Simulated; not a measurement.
# BAs2: a trial structure relaxed, part 2 of 4

Aim: relax a trial structure of BAs2 and see where it ends.

DFT PBE, scalar-relativistic, plane waves, PAW.

### 4 Coarse relaxation, continued

The end of the coarse run is made exact in the group found at a tolerance of 0.06 Å and reduced to its primitive cell.

input.yaml reads:

```yaml
crystal:
  lattice:
    - [4.4852442166, 0.0, 0.0]
    - [-2.2426221083, 3.8843354338, 0.0]
    - [0.0, 0.0, 2.8260849031]
  atoms:
    - { symbol: B, position: [0.0, 0.0, 0.5] }
    - { symbol: As, position: [0.3333333333, 0.6666666667, 0.0] }
    - { symbol: As, position: [0.6666666667, 0.3333333333, 0.0] }
basis:
  ecutwfc: 420
kpoints:
  mp_grid: { grid: [6, 6, 6] }
hamiltonian:
  xc: pbe
scf:
  occupations: { method: gaussian, width: 0.1 }
  lower_state_search: "off"
output:
  forces: true
  stress: true
  eigenvalues: true
relax:
  adjacent_minimum: "off"
  f_tol: 0.04
  max_steps: 70
  cell: { stress_tol: 0.4 }
```

Started as:

```
> dft run input.yaml --threads 1 --pin off --max-ram 2560MiB --backend cpu --events-out ev --progress --plain --runs-dir out
```

The log of the run:

```text
Warning: RAYON_NUM_THREADS=1 ignored (pool sized by the plan → 1); use --threads N
Engine: dft, x86_64-unknown-linux-gnu
Pseudopotentials: kind: paw
Pseudopotential: B, paw, valence charge 3, recommended cutoff 420 eV (normal), B.paw
Pseudopotential: As, paw, valence charge 15, recommended cutoff 420 eV (normal), As.paw
Functional definition: PBE
  parameter kappa = 0.804
  parameter beta = 0.06672455060314922
  exchange = pbe_x(kappa = kappa, mu = beta*pi^2/3)
  correlation = pbe_c(beta = beta)
Crystal: 3 atoms, lattice volume = 49.237 Å³
Basis set: ecut = 420 eV, 951 PW (Γ), exchange–correlation on 60×60×40 points (8 copies of the dense FFT grid, shifted against one another)
Bands: 21, of which v1, the nominal top of the filled ones, is band 17 counted from 1 (16 counted from 0)
Symmetry: 24 space group operations
Space group: P6/mmm (ITA 191), of the structure as read, at distance tolerance 3.7e-5 Å
k-points: 28 of 216
Non-local potential: B, projectors of the file, l = 0: 2, l = 1: 2, l = 2: 1
Non-local potential: As, projectors of the file, l = 0: 2, l = 1: 2, l = 2: 3, l = 3: 1
PAW form: soft (Blöchl's): semilocal exchange-correlation on the pseudo side does not see the compensation charge
PAW one-centre angular grid: B, 110 points (default); XC on 64 Gauss nodes
PAW one-centre angular grid: As, 590 points (default); XC on 64 Gauss nodes
Initial density: superposition of atomic densities (neutral atoms: chi_scale 0, normalization atom), corrected by the library's trained network
Initial wavefunctions: pseudopotential atomic-orbital guess
Functional: x = pbe(κ = 0.804, μ = 0.2195149727645171), c = pbe(β = 0.06672455060314922)
SCF iter   1: F=—  HF=-9864.008475 eV  |F-HF|=—  |Δ(HF+E_count)|=         —  Δρ=2.73e-3  dr2=4.66e-3  ethr=1.77e-3  ⟨swp⟩=5.4  Hψ=2490  notcnv=0
preconditioner: auto → none  [metal: Δε(μ)=0.049 eV  Ē_g=8.682 eV  σ=0.100 eV  W_gap=0.27  n_scr=8 (ndim 8)  ℏωp=19.1 eV  f_vac=0.000  D(μ)=2.40/eV (n_scr^D=26)  sad-step TF]
SCF iter   2: F=—  HF=-9864.008472 eV  |F-HF|=—  |Δ(HF+E_count)|=   2.55e-6  Δρ=1.77e-3  dr2=2.37e-3  ethr=1.41e-5  ⟨swp⟩=1.3  Hψ=837  notcnv=0
SCF iter   3: F=—  HF=-9864.008333 eV  |F-HF|=—  |Δ(HF+E_count)|=   1.39e-4  Δρ=2.40e-4  dr2=1.99e-5  ethr=7.19e-6  ⟨swp⟩=2.4  Hψ=723  notcnv=0  defer=1
SCF iter   4: F=—  HF=-9864.008296 eV  |F-HF|=—  |Δ(HF+E_count)|=   3.72e-5  Δρ=1.03e-4  dr2=1.63e-6  ethr=6.02e-8  ⟨swp⟩=2.0  Hψ=1039  notcnv=0  defer=1
iter 5 did not close the SCF: its close was put off for the readings that it lacked (scf_convergence_deferred on its scf_iter line)
SCF iter   5: F=-9864.008301 eV  HF=-9864.008301 eV  |F-HF|=1.77e-7  |Δ(HF+E_count)|=   5.17e-6  Δρ=1.90e-5  dr2=7.32e-8  ethr=4.93e-9  ⟨swp⟩=3.0  Hψ=1059  notcnv=0  defer=1
SCF iter   6: F=-9864.008301 eV  HF=-9864.008301 eV  |F-HF|=1.25e-9  |Δ(HF+E_count)|=   2.03e-7  Δρ=2.43e-6  dr2=1.57e-9  ethr=2.22e-10  ⟨swp⟩=3.2  Hψ=2076  notcnv=0
SCF 1 converged in 6 iterations: F = -9864.008301 eV  dr2 = 1.57e-9
relax step   1: F+E_penalty+E_count = -9864.00830109 eV  Δ(F+E_penalty+E_count) = +0.000e0 eV  max|allowed force component| = 1.388e-17 eV/Å  Δτ_max = 0.0000 Å  P = +0.984 GPa  Ω = 49.237 Å³  (6 SCF iters, dr2 threshold 1.00e-7 eV, accepted)
Crystal: 3 atoms, lattice volume = 49.793 Å³
Basis set: ecut = 420 eV, 963 PW (Γ), exchange–correlation on 60×60×40 points (8 copies of the dense FFT grid, shifted against one another)
Initial density: handed on by an earlier stage of this run
Initial wavefunctions: those handed on with the density
iter 1 solved again at ethr=1.60e-6 eV; its pass at ethr=3.10e-3 eV (dr2=5.29e-4 eV) is discarded
SCF iter   1: F=—  HF=-9864.022663 eV  |F-HF|=—  |Δ(HF+E_count)|=         —  Δρ=1.02e-3  dr2=5.62e-4  ethr=1.60e-6  ⟨swp⟩=2.1  Hψ=3410  notcnv=0
preconditioner: auto → none  [metal: Δε(μ)=0.052 eV  Ē_g=8.606 eV  σ=0.100 eV  W_gap=0.27  n_scr=8 (ndim 8)  ℏωp=19.0 eV  f_vac=0.000  D(μ)=1.35/eV (n_scr^D=6)]
SCF iter   2: F=—  HF=-9864.022590 eV  |F-HF|=—  |Δ(HF+E_count)|=   7.27e-5  Δρ=4.70e-4  dr2=1.14e-4  ethr=1.60e-6  ⟨swp⟩=1.3  Hψ=600  notcnv=0
SCF iter   3: F=—  HF=-9864.022580 eV  |F-HF|=—  |Δ(HF+E_count)|=   1.04e-5  Δρ=3.45e-5  dr2=3.09e-7  ethr=3.45e-7  ⟨swp⟩=2.0  Hψ=690  notcnv=0
iter 4 did not close the SCF: its close was put off for the readings that it lacked (scf_convergence_deferred on its scf_iter line)
SCF iter   4: F=-9864.022580 eV  HF=-9864.022580 eV  |F-HF|=3.86e-9  |Δ(HF+E_count)|=   3.22e-7  Δρ=7.14e-6  dr2=1.59e-8  ethr=9.35e-10  ⟨swp⟩=2.1  Hψ=818  notcnv=0
iter 5 did not close the SCF: its close was put off for the readings that it lacked (scf_convergence_deferred on its scf_iter line)
SCF iter   5: F=-9864.022580 eV  HF=-9864.022580 eV  |F-HF|=4.35e-10  |Δ(HF+E_count)|=   1.04e-8  Δρ=8.28e-7  dr2=1.63e-10  ethr=4.81e-11  ⟨swp⟩=2.0  Hψ=1053  notcnv=0
SCF iter   6: F=-9864.022580 eV  HF=-9864.022580 eV  |F-HF|=4.37e-11  |Δ(HF+E_count)|=  1.24e-10  Δρ=2.54e-7  dr2=1.85e-11  ethr=1.00e-12  ⟨swp⟩=1.0  Hψ=1756  notcnv=0
SCF 2 converged in 6 iterations: F = -9864.022580 eV  dr2 = 1.85e-11
relax step   2: F+E_penalty+E_count = -9864.02258044 eV  Δ(F+E_penalty+E_count) = -1.428e-2 eV  max|allowed force component| = 4.009e-17 eV/Å  Δτ_max = 0.0000 Å  P = +0.074 GPa  Ω = 49.793 Å³  energy of the carried Pulay correction = -1.555e-4 eV  (6 SCF iters, dr2 threshold 3.00e-7 eV, accepted)
Crystal: 3 atoms, lattice volume = 49.300 Å³
Basis set: ecut = 420 eV, 939 PW (Γ), exchange–correlation on 60×60×40 points (8 copies of the dense FFT grid, shifted against one another)
iter 1 solved again at ethr=7.89e-6 eV; its pass at ethr=3.10e-3 eV (dr2=2.60e-3 eV) is discarded
SCF iter   1: F=—  HF=-9864.041561 eV  |F-HF|=—  |Δ(HF+E_count)|=         —  Δρ=2.20e-3  dr2=2.22e-3  ethr=7.89e-6  ⟨swp⟩=2.0  Hψ=3871  notcnv=0
preconditioner: auto → none  [metal: Δε(μ)=0.027 eV  Ē_g=8.719 eV  σ=0.100 eV  W_gap=0.15  n_scr=8 (ndim 8)  ℏωp=19.1 eV  f_vac=0.000  D(μ)=1.91/eV (n_scr^D=8)]
SCF iter   2: F=—  HF=-9864.041566 eV  |F-HF|=—  |Δ(HF+E_count)|=   5.03e-6  Δρ=1.08e-3  dr2=4.60e-4  ethr=6.74e-6  ⟨swp⟩=1.1  Hψ=591  notcnv=0
SCF iter   3: F=—  HF=-9864.041671 eV  |F-HF|=—  |Δ(HF+E_count)|=   1.05e-4  Δρ=1.34e-4  dr2=4.85e-6  ethr=1.39e-6  ⟨swp⟩=2.0  Hψ=759  notcnv=0
SCF iter   4: F=—  HF=-9864.041670 eV  |F-HF|=—  |Δ(HF+E_count)|=   1.07e-6  Δρ=3.61e-5  dr2=3.16e-7  ethr=1.47e-8  ⟨swp⟩=2.0  Hψ=1059  notcnv=0
iter 5 did not close the SCF: its close was put off for the readings that it lacked (scf_convergence_deferred on its scf_iter line)
SCF iter   5: F=-9864.041670 eV  HF=-9864.041670 eV  |F-HF|=6.36e-8  |Δ(HF+E_count)|=   1.78e-8  Δρ=8.57e-6  dr2=6.88e-8  ethr=9.57e-10  ⟨swp⟩=2.0  Hψ=1059  notcnv=0
SCF iter   6: F=-9864.041670 eV  HF=-9864.041670 eV  |F-HF|=8.00e-11  |Δ(HF+E_count)|=   2.43e-8  Δρ=1.02e-6  dr2=4.72e-10  ethr=2.08e-10  ⟨swp⟩=2.0  Hψ=2239  notcnv=0
SCF 3 converged in 6 iterations: F = -9864.041670 eV  dr2 = 4.72e-10
relax step   3: F+E_penalty+E_count = -9864.04167010 eV  Δ(F+E_penalty+E_count) = -1.909e-2 eV  max|allowed force component| = 1.850e-17 eV/Å  Δτ_max = 0.0000 Å  P = +1.045 GPa  Ω = 49.300 Å³  energy of the carried Pulay correction = +3.555e-5 eV  (6 SCF iters, dr2 threshold 3.00e-7 eV, accepted)
Crystal: 3 atoms, lattice volume = 49.150 Å³
iter 1 solved again at ethr=5.49e-5 eV; its pass at ethr=3.10e-3 eV (dr2=1.81e-2 eV) is discarded
SCF iter   1: F=—  HF=-9864.100494 eV  |F-HF|=—  |Δ(HF+E_count)|=         —  Δρ=4.99e-3  dr2=1.84e-2  ethr=5.49e-5  ⟨swp⟩=1.6  Hψ=4013  notcnv=0
preconditioner: auto → none  [metal: Δε(μ)=0.039 eV  Ē_g=8.878 eV  σ=0.100 eV  W_gap=0.21  n_scr=8 (ndim 8)  ℏωp=19.1 eV  f_vac=0.000  D(μ)=1.60/eV (n_scr^D=6)]
SCF iter   2: F=—  HF=-9864.096547 eV  |F-HF|=—  |Δ(HF+E_count)|=   3.95e-3  Δρ=2.07e-3  dr2=2.71e-3  ethr=5.49e-5  ⟨swp⟩=1.4  Hψ=600  notcnv=0
SCF iter   3: F=—  HF=-9864.096063 eV  |F-HF|=—  |Δ(HF+E_count)|=   4.84e-4  Δρ=1.84e-4  dr2=9.54e-6  ethr=8.22e-6  ⟨swp⟩=2.0  Hψ=826  notcnv=0
SCF iter   4: F=—  HF=-9864.096083 eV  |F-HF|=—  |Δ(HF+E_count)|=   2.06e-5  Δρ=4.63e-5  dr2=6.99e-7  ethr=2.89e-8  ⟨swp⟩=2.0  Hψ=1059  notcnv=0
iter 5 did not close the SCF: its close was put off for the readings that it lacked (scf_convergence_deferred on its scf_iter line)
SCF iter   5: F=-9864.096083 eV  HF=-9864.096083 eV  |F-HF|=4.49e-8  |Δ(HF+E_count)|=   2.88e-7  Δρ=1.20e-5  dr2=6.43e-8  ethr=2.12e-9  ⟨swp⟩=2.0  Hψ=1054  notcnv=0
SCF iter   6: F=-9864.096083 eV  HF=-9864.096083 eV  |F-HF|=3.02e-9  |Δ(HF+E_count)|=   7.34e-9  Δρ=3.50e-6  dr2=5.85e-9  ethr=1.95e-10  ⟨swp⟩=4.1  Hψ=3022  notcnv=0
SCF 4 converged in 6 iterations: F = -9864.096083 eV  dr2 = 5.85e-9
relax step   4: F+E_penalty+E_count = -9864.09608337 eV  Δ(F+E_penalty+E_count) = -5.441e-2 eV  max|allowed force component| = 1.079e-17 eV/Å  Δτ_max = 0.0000 Å  P = +1.771 GPa  Ω = 49.150 Å³  energy of the carried Pulay correction = +1.263e-4 eV  (6 SCF iters, dr2 threshold 3.00e-7 eV, accepted)
Crystal: 3 atoms, lattice volume = 49.958 Å³
Basis set: ecut = 420 eV, 975 PW (Γ), exchange–correlation on 60×60×40 points (8 copies of the dense FFT grid, shifted against one another)
iter 1 solved again at ethr=2.32e-5 eV; its pass at ethr=3.10e-3 eV (dr2=7.64e-3 eV) is discarded
SCF iter   1: F=—  HF=-9864.081041 eV  |F-HF|=—  |Δ(HF+E_count)|=         —  Δρ=3.64e-3  dr2=8.07e-3  ethr=2.32e-5  ⟨swp⟩=1.9  Hψ=3795  notcnv=0
preconditioner: auto → none  [metal: Δε(μ)=0.053 eV  Ē_g=8.666 eV  σ=0.100 eV  W_gap=0.29  n_scr=8 (ndim 8)  ℏωp=18.9 eV  f_vac=0.000  D(μ)=2.53/eV (n_scr^D=26)]
SCF iter   2: F=—  HF=-9864.079198 eV  |F-HF|=—  |Δ(HF+E_count)|=   1.84e-3  Δρ=1.50e-3  dr2=1.24e-3  ethr=2.32e-5  ⟨swp⟩=1.2  Hψ=593  notcnv=0
SCF iter   3: F=—  HF=-9864.078991 eV  |F-HF|=—  |Δ(HF+E_count)|=   2.07e-4  Δρ=1.21e-4  dr2=4.88e-6  ethr=3.76e-6  ⟨swp⟩=2.0  Hψ=762  notcnv=0
SCF iter   4: F=—  HF=-9864.078997 eV  |F-HF|=—  |Δ(HF+E_count)|=   5.84e-6  Δρ=6.24e-5  dr2=1.09e-6  ethr=1.48e-8  ⟨swp⟩=2.0  Hψ=1064  notcnv=0
iter 5 did not close the SCF: its close was put off for the readings that it lacked (scf_convergence_deferred on its scf_iter line)
SCF iter   5: F=-9864.078998 eV  HF=-9864.078998 eV  |F-HF|=5.59e-8  |Δ(HF+E_count)|=   7.51e-7  Δρ=1.48e-5  dr2=5.93e-8  ethr=3.29e-9  ⟨swp⟩=2.0  Hψ=1009  notcnv=0
SCF iter   6: F=-9864.078998 eV  HF=-9864.078998 eV  |F-HF|=2.58e-9  |Δ(HF+E_count)|=   6.69e-8  Δρ=2.90e-6  dr2=2.13e-9  ethr=1.80e-10  ⟨swp⟩=3.6  Hψ=2377  notcnv=0
SCF 5 converged in 6 iterations: F = -9864.078998 eV  dr2 = 2.13e-9
relax step   5: F+E_penalty+E_count = -9864.07899812 eV  Δ(F+E_penalty+E_count) = +1.709e-2 eV  max|allowed force component| = 4.318e-17 eV/Å  Δτ_max = 0.0000 Å  P = -0.007 GPa  Ω = 49.958 Å³  energy of the carried Pulay correction = -1.460e-4 eV  (6 SCF iters, dr2 threshold 3.00e-7 eV, rejected (line search))
Crystal: 3 atoms, lattice volume = 49.760 Å³
iter 1 solved again at ethr=2.35e-5 eV; its pass at ethr=3.10e-3 eV (dr2=7.76e-3 eV) is discarded
SCF iter   1: F=—  HF=-9864.103676 eV  |F-HF|=—  |Δ(HF+E_count)|=         —  Δρ=3.58e-3  dr2=8.57e-3  ethr=2.35e-5  ⟨swp⟩=2.0  Hψ=3848  notcnv=0
preconditioner: auto → none  [metal: Δε(μ)=0.051 eV  Ē_g=8.795 eV  σ=0.100 eV  W_gap=0.28  n_scr=8 (ndim 8)  ℏωp=19.0 eV  f_vac=0.000  D(μ)=1.57/eV (n_scr^D=6)]
SCF iter   2: F=—  HF=-9864.101614 eV  |F-HF|=—  |Δ(HF+E_count)|=   2.06e-3  Δρ=1.51e-3  dr2=1.36e-3  ethr=2.35e-5  ⟨swp⟩=1.3  Hψ=597  notcnv=0
SCF iter   3: F=—  HF=-9864.101379 eV  |F-HF|=—  |Δ(HF+E_count)|=   2.35e-4  Δρ=1.47e-4  dr2=1.16e-5  ethr=4.11e-6  ⟨swp⟩=2.0  Hψ=773  notcnv=0
SCF iter   4: F=—  HF=-9864.101393 eV  |F-HF|=—  |Δ(HF+E_count)|=   1.44e-5  Δρ=4.57e-5  dr2=5.70e-7  ethr=3.51e-8  ⟨swp⟩=2.0  Hψ=1056  notcnv=0
SCF iter   5: F=—  HF=-9864.101394 eV  |F-HF|=—  |Δ(HF+E_count)|=   6.23e-7  Δρ=1.38e-5  dr2=1.32e-7  ethr=1.73e-9  ⟨swp⟩=2.0  Hψ=1057  notcnv=0
SCF iter   6: F=-9864.101394 eV  HF=-9864.101394 eV  |F-HF|=2.65e-9  |Δ(HF+E_count)|=   1.77e-8  Δρ=2.84e-6  dr2=1.51e-9  ethr=5.82e-12  ⟨swp⟩=5.2  Hψ=3582  notcnv=0
SCF 6 converged in 6 iterations: F = -9864.101394 eV  dr2 = 1.51e-9
relax step   6: F+E_penalty+E_count = -9864.10139356 eV  Δ(F+E_penalty+E_count) = -5.310e-3 eV  max|allowed force component| = 2.698e-17 eV/Å  Δτ_max = 0.0000 Å  P = +0.780 GPa  Ω = 49.760 Å³  energy of the carried Pulay correction = -5.787e-5 eV  (6 SCF iters, accepted)
Crystal: 3 atoms, lattice volume = 50.015 Å³
iter 1 solved again at ethr=3.54e-6 eV; its pass at ethr=3.10e-3 eV (dr2=1.17e-3 eV) is discarded
SCF iter   1: F=—  HF=-9864.111921 eV  |F-HF|=—  |Δ(HF+E_count)|=         —  Δρ=1.43e-3  dr2=1.19e-3  ethr=3.54e-6  ⟨swp⟩=2.3  Hψ=3807  notcnv=0
preconditioner: auto → none  [metal: Δε(μ)=0.041 eV  Ē_g=8.713 eV  σ=0.100 eV  W_gap=0.22  n_scr=8 (ndim 8)  ℏωp=18.9 eV  f_vac=0.000  D(μ)=1.52/eV (n_scr^D=6)]
SCF iter   2: F=—  HF=-9864.111623 eV  |F-HF|=—  |Δ(HF+E_count)|=   2.97e-4  Δρ=5.85e-4  dr2=1.77e-4  ethr=3.54e-6  ⟨swp⟩=1.2  Hψ=593  notcnv=0
SCF iter   3: F=—  HF=-9864.111605 eV  |F-HF|=—  |Δ(HF+E_count)|=   1.82e-5  Δρ=4.96e-5  dr2=1.00e-6  ethr=5.37e-7  ⟨swp⟩=2.1  Hψ=806  notcnv=0
iter 4 did not close the SCF: its close was put off for the readings that it lacked (scf_convergence_deferred on its scf_iter line)
SCF iter   4: F=-9864.111605 eV  HF=-9864.111605 eV  |F-HF|=2.11e-8  |Δ(HF+E_count)|=   1.89e-7  Δρ=2.15e-5  dr2=1.43e-7  ethr=3.04e-9  ⟨swp⟩=2.2  Hψ=1120  notcnv=0
iter 5 did not close the SCF: its close was put off for the readings that it lacked (scf_convergence_deferred on its scf_iter line)
SCF iter   5: F=-9864.111605 eV  HF=-9864.111605 eV  |F-HF|=5.23e-9  |Δ(HF+E_count)|=   5.86e-8  Δρ=6.05e-6  dr2=1.17e-8  ethr=4.34e-10  ⟨swp⟩=2.0  Hψ=1043  notcnv=0
SCF iter   6: F=-9864.111605 eV  HF=-9864.111605 eV  |F-HF|=5.13e-10  |Δ(HF+E_count)|=   7.73e-9  Δρ=1.36e-6  dr2=4.43e-10  ethr=3.55e-11  ⟨swp⟩=2.7  Hψ=1897  notcnv=0
SCF 7 converged in 6 iterations: F = -9864.111605 eV  dr2 = 4.43e-10
relax step   7: F+E_penalty+E_count = -9864.11160508 eV  Δ(F+E_penalty+E_count) = -1.021e-2 eV  max|allowed force component| = 4.510e-17 eV/Å  Δτ_max = 0.0000 Å  P = +0.060 GPa  Ω = 50.015 Å³  energy of the carried Pulay correction = -1.445e-4 eV  (6 SCF iters, dr2 threshold 3.00e-7 eV, accepted)
Basis set: ecut = 420 eV, 951 PW (Γ), exchange–correlation on 64×64×36 points (8 copies of the dense FFT grid, shifted against one another)
Initial wavefunctions: pseudopotential atomic-orbital guess (no wavefunctions were taken with the density)
iter 1 solved again at ethr=1.95e-8 eV; its pass at ethr=3.10e-3 eV (dr2=6.43e-6 eV) is discarded
SCF iter   1: F=—  HF=-9864.112826 eV  |F-HF|=—  |Δ(HF+E_count)|=         —  Δρ=1.23e-4  dr2=7.71e-7  ethr=1.95e-8  ⟨swp⟩=3.0  Hψ=3897  notcnv=0
preconditioner: auto → none  [metal: Δε(μ)=0.164 eV  Ē_g=8.726 eV  σ=0.100 eV  W_gap=0.50  n_scr=8 (ndim 8)  ℏωp=18.9 eV  f_vac=0.000  D(μ)=1.53/eV (n_scr^D=6)]
SCF iter   2: F=—  HF=-9864.112859 eV  |F-HF|=—  |Δ(HF+E_count)|=   3.25e-5  Δρ=6.26e-5  dr2=1.63e-7  ethr=2.34e-9  ⟨swp⟩=2.0  Hψ=748  notcnv=0
SCF iter   3: F=—  HF=-9864.112862 eV  |F-HF|=—  |Δ(HF+E_count)|=   3.65e-6  Δρ=4.84e-6  dr2=2.00e-9  ethr=4.93e-10  ⟨swp⟩=2.0  Hψ=778  notcnv=0
iter 4 did not close the SCF: its close was put off for the readings that it lacked (scf_convergence_deferred on its scf_iter line)
SCF iter   4: F=-9864.112863 eV  HF=-9864.112863 eV  |F-HF|=7.82e-11  |Δ(HF+E_count)|=   1.76e-8  Δρ=8.77e-7  dr2=1.34e-10  ethr=6.06e-12  ⟨swp⟩=2.0  Hψ=1058  notcnv=0
iter 5 did not close the SCF: its close was put off for the readings that it lacked (scf_convergence_deferred on its scf_iter line)
SCF iter   5: F=-9864.112863 eV  HF=-9864.112863 eV  |F-HF|=7.28e-12  |Δ(HF+E_count)|=  2.02e-10  Δρ=2.08e-7  dr2=8.16e-12  ethr=1.00e-12  ⟨swp⟩=2.0  Hψ=1047  notcnv=0
SCF iter   6: F=-9864.112863 eV  HF=-9864.112863 eV  |F-HF|=3.64e-12  |Δ(HF+E_count)|=  1.09e-11  Δρ=2.56e-8  dr2=7.90e-14  ethr=1.00e-12  ⟨swp⟩=2.0  Hψ=1507  notcnv=0
SCF 8 converged in 6 iterations: F = -9864.112863 eV  dr2 = 7.90e-14
relax step   8: F+E_penalty+E_count = -9864.11286251 eV  Δ(F+E_penalty+E_count) = -1.257e-3 eV  max|allowed force component| = 4.510e-17 eV/Å  Δτ_max = 0.0000 Å  P = +0.090 GPa  Ω = 50.015 Å³  stress off target by 3.02e-1 GPa  SCF on the basis re-selected at this cell (its energy is not comparable with the rows above)  (6 SCF iters)
basis re-selected at this cell: Δ(F+E_penalty+E_count) = -1.257e-3 eV, ΔP = +0.030 GPa vs the last step (what re-selecting the basis moved, of the pressure what is left beyond the Pulay correction that the steps carried, after the strain that the cell walked since its last selection, with what the two solves' SCF thresholds leave and, on support functions, any second-order correction that the steps lacked; it is no measure of the basis error at this ecutwfc). The dense FFT grid was sized anew with the basis: this SCF ran on 32×32×18 points, the steps before it on 30×30×20, so part of this shift can come from that change (see relax.cell in the input reference). This SCF's stress stands 3.02e-1 GPa from its target on what of the cell is left free (relax.cell.stress_tol is 4.00e-1 GPa) and its largest allowed force component is 4.51e-17 eV/Å (relax.f_tol is 4.00e-2 eV/Å): within both
SCF converged after 6 iterations
Free energy (F): -9864.112863 eV
Harris-Foulkes:  -9864.112863 eV  (|F-HF|=3.64e-12)
Internal energy: -9864.105217 eV  (E = F + TS)
E sigma→0 (E₀):  -9864.109040 eV
Entropy (-TS):   -0.007646 eV (-2.549 meV/atom)
Fermi energy:    10.786556 eV
--- Per-component energies (eV) ---
  E_band       = -445.448086
  E_kinetic    = 239.464034
  E_local      = -3516.672030  (includes V_loc(G=0)·N_el)
  E_nonlocal   = -1326.120255
  E_hartree    = 1942.704368
  E_xc         = -187.166348
  E_vxc        = -192.105439  (∫ρ·V_xc dr)
  E_paw        = -3746.806172  (= ΣΔE_a)
  E_vpaw       = 464.576858  (= ΣTr[D̂ρ^β])
  E_aug_tail   = 0.000015  (compensation charges beyond the density's cutoff)
  E_ewald      = -3269.508828
  E_smearing   = -0.007646  (= −TS)
  E_closure    = 0.000000  (closes the sum)
  Σ components = -9864.112863   (vs F -9864.112863, Δ=0.00e0)
--- Forces (eV/Å), atoms counted from 1 ---
  atom   1  B      0.00000000     0.00000000     0.00000000
  atom   2  As     0.00000000    -0.00000000    -0.00000000
  atom   3  As    -0.00000000     0.00000000     0.00000000
  max |Σ_I F_I| component: 2.31e-18 eV/Å
--- Stress (GPa, compression-positive) ---
        0.286217      -0.000000      -0.000000
       -0.000000       0.286217      -0.000000
       -0.000000      -0.000000      -0.301957
  P = ⅓ Tr σ = 0.0902 GPa (0.902 kbar)
--- Band table (eV; the first three rows and the last of 28) ---
  k-point 0: bands = ["-25.4955", "-25.4645", "-25.4060", "-25.4060", "-25.3777", "-25.3777", "-25.3743", "-25.3743", "-25.3595", "-25.3595", "-4.2654", "0.6393", "5.0340", "5.8404", "5.8404", "7.4148", "7.4148", "15.8650", "16.4178", "16.4178", "18.5253"]
  k-point 1: bands = ["-25.4575", "-25.4252", "-25.4047", "-25.4047", "-25.3876", "-25.3876", "-25.3767", "-25.3767", "-25.3712", "-25.3712", "-3.6651", "1.2385", "5.4896", "6.4074", "6.4074", "7.9997", "7.9997", "11.6501", "16.0799", "16.1339", "16.4078"]
  k-point 2: bands = ["-25.4143", "-25.4143", "-25.4018", "-25.4018", "-25.3953", "-25.3953", "-25.3813", "-25.3739", "-25.3739", "-25.3463", "-1.9157", "3.0218", "5.9155", "7.4039", "7.9327", "7.9327", "9.7045", "9.7045", "10.8606", "12.5614", "15.2637"]
  k-point 27: bands = ["-25.4299", "-25.4192", "-25.4173", "-25.4173", "-25.4047", "-25.3922", "-25.3922", "-25.3537", "-25.3192", "-25.3192", "1.8703", "1.8703", "5.0853", "5.0853", "6.2756", "6.9774", "11.3182", "12.6174", "12.6174", "12.9300", "12.9300"]
--- Relaxed structure (7 steps of the walk, 6 accepted, 1 SCFs on fresh bases) ---
  F+E_penalty+E_count = -9864.11286251 eV   max|allowed force component| = 4.510e-17 eV/Å   (the final SCF, on the basis selected at the relaxed cell)
  cell:  # Å, volume = 50.0150 Å³
    - [4.743634672339263, 2.6946566577156773e-32, 6.677720580344973e-33]
    - [-2.3718173361696313, 4.108108132518473, 2.0359982662308084e-33]
    - [4.059030171555266e-33, 3.118523180585143e-33, 2.5665358978400015]
  atoms:
    - { symbol: B, position: [9.456418070819765e-36, 1.6527322603159953e-35, 0.5] }
    - { symbol: As, position: [0.3333333333333333, 0.6666666666666666, -9.08644531415001e-35] }
    - { symbol: As, position: [0.6666666666666666, 0.3333333333333333, 9.08644531415001e-35] }
```

Run time: 33 s. Hardware: 1 thread of Intel Xeon at 2.50GHz (Skylake/Cascade Lake), shared host; peak memory 0.35 GiB.

Relaxation path:

```csv
step,energy from step 1 (eV/cell),largest force component (eV/Å),pressure (GPa),volume (Å³)
1,0.0000,0.0000,0.98,49.24
2,-0.0143,0.0000,0.07,49.79
3,-0.0334,0.0000,1.04,49.30
4,-0.0878,0.0000,1.77,49.15
5,-0.0707,0.0000,-0.01,49.96
6,-0.0931,0.0000,0.78,49.76
7,-0.1033,0.0000,0.06,50.02
8,-0.1046,0.0000,0.09,50.02
```

Step 1 is the start. Step 8 repeats the geometry before it on a plane-wave basis chosen anew for that cell, so its energy need not be comparable with the rows above. Step 5 was tried and not accepted.

|  | before | after | change |
| --- | --- | --- | --- |
| a (Å) | 4.485 | 4.744 | +5.8 % |
| b (Å) | 4.485 | 4.744 | +5.8 % |
| c (Å) | 2.826 | 2.567 | -9.2 % |
| volume (Å³/atom) | 16.41 | 16.67 | +1.6 % |
| shortest distance (Å) | 2.590 | 2.567 | -0.9 % |
| space group (0.01 Å) | P6/mmm | P6/mmm | same |

The run keeps the 24 symmetry operations of the start, so it could not have lowered the symmetry.

(Part 2 of 4 ends here.)
